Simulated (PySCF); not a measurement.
# C4H2ClF3O: magnetic properties

Wanted: magnetic properties for C4H2ClF3O (`O=C=C(F)[C@@H](F)[C@@H](F)Cl`).

Computed with PySCF 2.14.0 and routines of our own; the level stands in each step. Atoms count from 0.

## 1. The starting structure

11 atoms, charge 0, multiplicity 1; geometry from: GFN2-xTB.

## 2. Magnetic properties: GIAO PBE/pcSseg-1

Job settings and geometry (Å):

```
{"job": {"kind": "mag", "xc": "PBE", "basis": "pcSseg-1", "isotopologues": 0}, "charge": 0, "multiplicity": 1}
O      2.336941    -1.483109    -0.803491
C      1.675631    -0.909277    -0.052030
C      0.896713    -0.255468     0.775166
F      1.073425    -0.385559     2.121878
C     -0.176431     0.705788     0.359999
F      0.363511     1.866849    -0.162061
C     -1.118705     0.125519    -0.701497
F     -0.404070    -0.442032    -1.705870
Cl    -2.148009    -1.122639     0.034473
H     -0.742926     0.998533     1.252440
H     -1.750655     0.904066    -1.144971
```

With the program's defaults for keys left out, this is: GIAO PBE/pcSseg-1 magnetisability, rotational g tensor and spin-rotation constants, non-relativistic, gas phase.

Run with:

```console
$ OMP_NUM_THREADS=1 python excited_run.py task.json out
```

The driver reads the jobs from task.json and runs them one after another.

The log of the run:

```text
coarse grid: 11552 points
cycle   1  E = -987.4561005477  dE =  1.378e+00  |g| = 9.784e-01  |ddm| = 3.217e+00
cycle   2  E = -986.2916346608  dE =  1.164e+00  |g| = 2.675e+00  |ddm| = 2.710e+00
cycle   3  E = -987.5503860761  dE = -1.259e+00  |g| = 5.477e-01  |ddm| = 2.145e+00
cycle   4  E = -987.6101025217  dE = -5.972e-02  |g| = 1.613e-01  |ddm| = 5.362e-01
cycle   5  E = -987.6147858455  dE = -4.683e-03  |g| = 4.808e-02  |ddm| = 1.593e-01
cycle   6  E = -987.6152556655  dE = -4.698e-04  |g| = 1.881e-02  |ddm| = 5.798e-02
cycle   7  E = -987.6153263063  dE = -7.064e-05  |g| = 6.865e-03  |ddm| = 1.805e-02
cycle   8  E = -987.6153344465  dE = -8.140e-06  |g| = 1.193e-03  |ddm| = 4.538e-03
final grid: 113344 points
cycle   9  E = -987.7273386424  dE =  2.416e-05  |g| = 2.548e-02  |ddm| = 3.120e-02
cycle  10  E = -987.7262721533  dE =  1.066e-03  |g| = 7.844e-02  |ddm| = 6.361e-02
cycle  11  E = -987.7274431660  dE = -1.171e-03  |g| = 8.957e-03  |ddm| = 5.172e-02
cycle  12  E = -987.7274585726  dE = -1.541e-05  |g| = 1.234e-03  |ddm| = 7.096e-03
cycle  13  E = -987.7274587854  dE = -2.129e-07  |g| = 2.859e-04  |ddm| = 1.331e-03
cycle  14  E = -987.7274588023  dE = -1.683e-08  |g| = 9.046e-05  |ddm| = 3.106e-04
cycle  15  E = -987.7274588039  dE = -1.584e-09  |g| = 2.469e-05  |ddm| = 8.897e-05
cycle  16  E = -987.7274588040  dE = -1.053e-10  |g| = 8.603e-06  |ddm| = 2.552e-05
converged SCF energy = -987.7274588040

Magnetisability tensor (1e-30 J/T^2)
    -1077.25      -71.54      -13.49
      -71.54    -1101.51       80.18
      -13.49       80.18    -1170.21
isotropic -1116.33   principal values   -1229.32  -1126.76   -992.91
isotropic susceptibility -67.227 1e-6 cm^3/mol

Inertial axes            a          b          c
rot. const./GHz      1.5918     1.0144     0.9812
chi total           -65.868    -62.661    -73.151
chi diamagnetic    -764.229  -1139.698  -1182.969
chi paramagnetic    698.361   1077.037   1109.818
quadrupole/D A        1.756     -1.287     -0.469
g nuclear            0.4951     0.4953     0.4988
g electronic        -0.5222    -0.5133    -0.5116
g total             -0.0271    -0.0180    -0.0128

Spin-rotation constants (kHz, H = +C I.J)
atom  isotope        aa         bb         cc
  3    19F       -0.597     -0.268      0.511
  5    19F        1.158      0.871      0.744
  7    19F        1.397      0.983      0.681
  8   35Cl        0.552      0.297      0.192
  9     1H       -0.127      0.058     -0.099
 10     1H       -0.031     -0.093     -0.002
  0    17O*      -0.703     -0.745     -0.327
  1    13C*       0.742      0.544      0.446
  2    13C*       0.507      0.372      0.227
  4    13C*       0.440      0.332      0.251
  6    13C*       0.515      0.255      0.297
* in the singly substituted isotopologue
```

Run time: 48 s. Hardware: 1 thread of Arm Neoverse V1, shared host; peak memory 0.63 GiB.

In short:

| quantity | value |
| --- | --- |
| magnetisability | -1116·10⁻³⁰ J/T² |
| molar susceptibility | -67.2·10⁻⁶ cm³/mol |
| rotational g (a, b, c) | -0.0271, -0.0180, -0.0128 |

## 3. Magnetic properties: GIAO BP86/STO-3G

Settings changed since step 2:

```diff
@@ -1,2 +1,2 @@
-{"job": {"kind": "mag", "xc": "PBE", "basis": "pcSseg-1", "isotopologues": 0}, "charge": 0, "multiplicity": 1}
+{"job": {"kind": "mag", "xc": "BP86", "basis": "STO-3G"}, "charge": 0, "multiplicity": 1}
 O      2.336941    -1.483109    -0.803491
```

Level: GIAO BP86/STO-3G magnetisability, rotational g tensor and spin-rotation constants, non-relativistic, gas phase.

The log of the run:

```text
coarse grid: 11552 points
cycle   1  E = -976.0856297907  dE =  1.375e+00  |g| = 8.111e-01  |ddm| = 4.915e+00
cycle   2  E = -974.9699001764  dE =  1.116e+00  |g| = 2.287e+00  |ddm| = 3.514e+00
cycle   3  E = -976.2235422479  dE = -1.254e+00  |g| = 4.598e-01  |ddm| = 2.570e+00
cycle   4  E = -976.2952098099  dE = -7.167e-02  |g| = 1.672e-01  |ddm| = 9.394e-01
cycle   5  E = -976.3045012194  dE = -9.291e-03  |g| = 3.266e-02  |ddm| = 2.807e-01
cycle   6  E = -976.3049705504  dE = -4.693e-04  |g| = 7.348e-03  |ddm| = 7.455e-02
cycle   7  E = -976.3049861809  dE = -1.563e-05  |g| = 2.691e-03  |ddm| = 1.282e-02
cycle   8  E = -976.3049882517  dE = -2.071e-06  |g| = 9.859e-04  |ddm| = 4.705e-03
final grid: 113344 points
cycle   9  E = -976.1966446449  dE =  1.258e-06  |g| = 6.550e-03  |ddm| = 1.654e-02
cycle  10  E = -976.1964930845  dE =  1.516e-04  |g| = 2.304e-02  |ddm| = 3.639e-02
cycle  11  E = -976.1966576934  dE = -1.646e-04  |g| = 4.686e-04  |ddm| = 2.861e-02
cycle  12  E = -976.1966578370  dE = -1.436e-07  |g| = 2.081e-04  |ddm| = 1.017e-03
cycle  13  E = -976.1966578055  dE =  3.147e-08  |g| = 7.521e-05  |ddm| = 3.965e-04
cycle  14  E = -976.1966578077  dE = -2.180e-09  |g| = 1.012e-05  |ddm| = 1.425e-04
cycle  15  E = -976.1966578077  dE = -4.411e-11  |g| = 3.282e-06  |ddm| = 2.136e-05
converged SCF energy = -976.1966578077

Magnetisability tensor (1e-30 J/T^2)
    -1081.64      -41.54      -41.23
      -41.54    -1091.30       76.57
      -41.23       76.57    -1091.25
isotropic -1088.06   principal values   -1167.85  -1115.59   -980.75
isotropic susceptibility -65.525 1e-6 cm^3/mol

Inertial axes            a          b          c
rot. const./GHz      1.5918     1.0144     0.9812
chi total           -66.398    -59.922    -70.254
chi diamagnetic    -750.852  -1129.724  -1172.649
chi paramagnetic    684.455   1069.802   1102.395
quadrupole/D A       -1.900      0.835      1.064
g nuclear            0.4951     0.4953     0.4988
g electronic        -0.5119    -0.5098    -0.5082
g total             -0.0167    -0.0145    -0.0093

Spin-rotation constants (kHz, H = +C I.J)
atom  isotope        aa         bb         cc
  3    19F       -0.303     -0.430      0.751
  5    19F        0.674      0.135      0.832
  7    19F        0.629      1.022      0.215
  8   35Cl        0.222      0.132      0.072
  9     1H       -0.157      0.019     -0.091
 10     1H       -0.073     -0.097     -0.027
  0    17O*      -0.495     -0.642     -0.226
  1    13C*       0.435      0.460      0.249
  2    13C*       0.287      0.218      0.122
  4    13C*       0.240      0.195      0.116
  6    13C*       0.319      0.122      0.173
* in the singly substituted isotopologue
```

It took 15 s on 1 thread of Arm Neoverse V1, shared host; peak memory 0.45 GiB.

From this job:

| quantity | value |
| --- | --- |
| magnetisability | -1088·10⁻³⁰ J/T² |
| molar susceptibility | -65.5·10⁻⁶ cm³/mol |
| rotational g (a, b, c) | -0.0167, -0.0145, -0.0093 |

## 4. Magnetic properties: GIAO KT2/def2-SVP

Settings changed since step 3:

```diff
@@ -1,2 +1,2 @@
-{"job": {"kind": "mag", "xc": "BP86", "basis": "STO-3G"}, "charge": 0, "multiplicity": 1}
+{"job": {"kind": "mag", "xc": "KT2", "basis": "def2-SVP", "scf": {"guess": "1e", "max_cycle": 52}}, "charge": 0, "multiplicity": 1}
 O      2.336941    -1.483109    -0.803491
```

Method: GIAO KT2/def2-SVP magnetisability, rotational g tensor and spin-rotation constants, non-relativistic, gas phase.

The log of the run:

```text
final grid: 113344 points
cycle   1  E = -656.5202458567  dE =  2.673e+02  |g| = 1.545e+01  |ddm| = 4.519e+02
cycle   2  E = -717.7686679738  dE = -6.125e+01  |g| = 1.660e+01  |ddm| = 4.544e+02
cycle   3  E = -932.5507063738  dE = -2.148e+02  |g| = 9.899e+00  |ddm| = 5.113e+01
cycle   4  E = -945.4790960803  dE = -1.293e+01  |g| = 8.653e+00  |ddm| = 5.703e+01
cycle   5  E = -983.5896784755  dE = -3.811e+01  |g| = 7.482e+00  |ddm| = 4.179e+01
cycle   6  E = -997.4914112973  dE = -1.390e+01  |g| = 2.710e+00  |ddm| = 2.100e+01
cycle   7  E = -994.6214371081  dE =  2.870e+00  |g| = 3.850e+00  |ddm| = 7.703e+00
cycle   8  E = -998.7397512612  dE = -4.118e+00  |g| = 1.109e+00  |ddm| = 6.817e+00
cycle   9  E = -998.8429153745  dE = -1.032e-01  |g| = 8.694e-01  |ddm| = 1.788e+00
cycle  10  E = -998.9826935282  dE = -1.398e-01  |g| = 1.902e-01  |ddm| = 9.019e-01
cycle  11  E = -998.9893829219  dE = -6.689e-03  |g| = 6.339e-02  |ddm| = 2.890e-01
cycle  12  E = -998.9901002194  dE = -7.173e-04  |g| = 2.826e-02  |ddm| = 1.317e-01
cycle  13  E = -998.9902521029  dE = -1.519e-04  |g| = 6.985e-03  |ddm| = 4.457e-02
cycle  14  E = -998.9902608766  dE = -8.774e-06  |g| = 3.202e-03  |ddm| = 1.110e-02
cycle  15  E = -998.9902630983  dE = -2.222e-06  |g| = 6.052e-04  |ddm| = 4.196e-03
cycle  16  E = -998.9902631799  dE = -8.168e-08  |g| = 1.295e-04  |ddm| = 1.350e-03
cycle  17  E = -998.9902631831  dE = -3.111e-09  |g| = 7.065e-05  |ddm| = 2.874e-04
cycle  18  E = -998.9902631840  dE = -9.047e-10  |g| = 1.609e-05  |ddm| = 1.021e-04
converged SCF energy = -998.9902631840

Magnetisability tensor (1e-30 J/T^2)
    -1066.53      -71.34      -12.02
      -71.34    -1086.03       76.14
      -12.02       76.14    -1158.31
isotropic -1103.62   principal values   -1212.92  -1115.38   -982.57
isotropic susceptibility -66.462 1e-6 cm^3/mol

Inertial axes            a          b          c
rot. const./GHz      1.5918     1.0144     0.9812
chi total           -65.185    -62.121    -72.079
chi diamagnetic    -761.396  -1136.719  -1179.929
chi paramagnetic    696.211   1074.598   1107.850
quadrupole/D A        1.956     -1.334     -0.622
g nuclear            0.4951     0.4953     0.4988
g electronic        -0.5206    -0.5121    -0.5107
g total             -0.0255    -0.0168    -0.0118

Spin-rotation constants (kHz, H = +C I.J)
atom  isotope        aa         bb         cc
  3    19F       -0.538     -0.231      0.448
  5    19F        1.000      0.741      0.696
  7    19F        1.244      0.907      0.576
  8   35Cl        0.459      0.245      0.166
  9     1H       -0.130      0.059     -0.099
 10     1H       -0.032     -0.095     -0.002
  0    17O*      -0.610     -0.652     -0.281
  1    13C*       0.640      0.488      0.382
  2    13C*       0.441      0.328      0.193
  4    13C*       0.389      0.297      0.221
  6    13C*       0.463      0.229      0.267
* in the singly substituted isotopologue
```

Run time: 46 s. Hardware: 1 thread of Arm Neoverse V1, shared host; peak memory 0.48 GiB.

Despite a poor start guess, the SCF converged in 18 cycles.

Key values:

| quantity | value |
| --- | --- |
| magnetisability | -1104·10⁻³⁰ J/T² |
| molar susceptibility | -66.5·10⁻⁶ cm³/mol |
| rotational g (a, b, c) | -0.0255, -0.0168, -0.0118 |

## 5. The levels compared

| level | ξ (10⁻³⁰ J/T²) | g(a) | g(b) | gap (eV) | functions | time |
| --- | --- | --- | --- | --- | --- | --- |
| GIAO PBE/pcSseg-1 | -1116 | -0.0271 | -0.0180 | 2.44 | 170 | 48 s |
| GIAO BP86/STO-3G | -1088 | -0.0167 | -0.0145 | 2.06 | 51 | 15 s |
| GIAO KT2/def2-SVP | -1104 | -0.0255 | -0.0168 | 2.55 | 140 | 46 s |

## 6. What came out

```
                                          quantity                      value
       magnetisability (step 2, GIAO PBE/pcSseg-1)           -1116·10⁻³⁰ J/T²
  molar susceptibility (step 2, GIAO PBE/pcSseg-1)         -67.2·10⁻⁶ cm³/mol
rotational g (a, b, c) (step 2, GIAO PBE/pcSseg-1)  -0.0271, -0.0180, -0.0128
                   magnetisability over the levels  -1116 to -1104·10⁻³⁰ J/T²
```

In words: GIAO BP86/STO-3G has a minimal basis, so it is left out of the spread where two other levels stand. The magnetisability spreads by 1.1 % over 2 levels of like cost. Two levels can agree by chance, so this spread shows no convergence. Vibrational averaging and real surroundings are missing from these values.
